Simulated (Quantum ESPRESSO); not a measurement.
# GdO in Quantum ESPRESSO: the effect of functional

GdO:

```xyz
4
Lattice="0.0000 2.8018 2.8018 2.8018 0.0000 2.8018 2.8018 2.8018 0.0000" Properties=species:S:1:pos:R:3 pbc="T T T"
Gd    0.0000    0.0000    0.0000
O     1.4009    1.4009    1.4009
Gd    2.8018    2.8018    2.8018
O     4.2027    4.2027    4.2027
```

The cell comes from a database or a generator and needn't be the stable form of this composition.

Alike in all runs:

* Program: Quantum ESPRESSO 7.5
* Task: single point
* Potentials or basis: SSSP 1.3 efficiency PBE
* Cutoff: 748 eV
* Density cutoff: 5987 eV
* k mesh: 5 × 5 × 5
* Occupations: gaussian, width 0.05 eV
* Spin: collinear spin, antiferromagnetic start
* Starting moments: [7.0, 0.0, -7.0, -0.0] μB
* Hubbard terms: Gd f U = 5 eV

```csv
functional,pressure (GPa)
LDA,38.8
PBEsol,?
PBE,57.0
revPBE,60.5
RPBE,62.0
PW91,56.1
```

Q: What does the run with functional PBEsol give?

A: Pressure 45.9 GPa.

Caveats: all runs use coarse meshes; the pressure on the cell as given is tens of GPa; the potentials were made for another functional, which shifts forces and pressure (some runs).

Wall times with 4 atoms in the input: LDA+U single point, 45 s; PBEsol+U single point, 60 s; PBE+U single point, 60 s; RPBE+U single point, 66 s; revPBE+U single point, 66 s; PW91+U single point, 68 s. They ran on 2 MPI ranks of Arm Neoverse V1. Each time covers all that its run computed. The hosts were shared, so the times are rough.
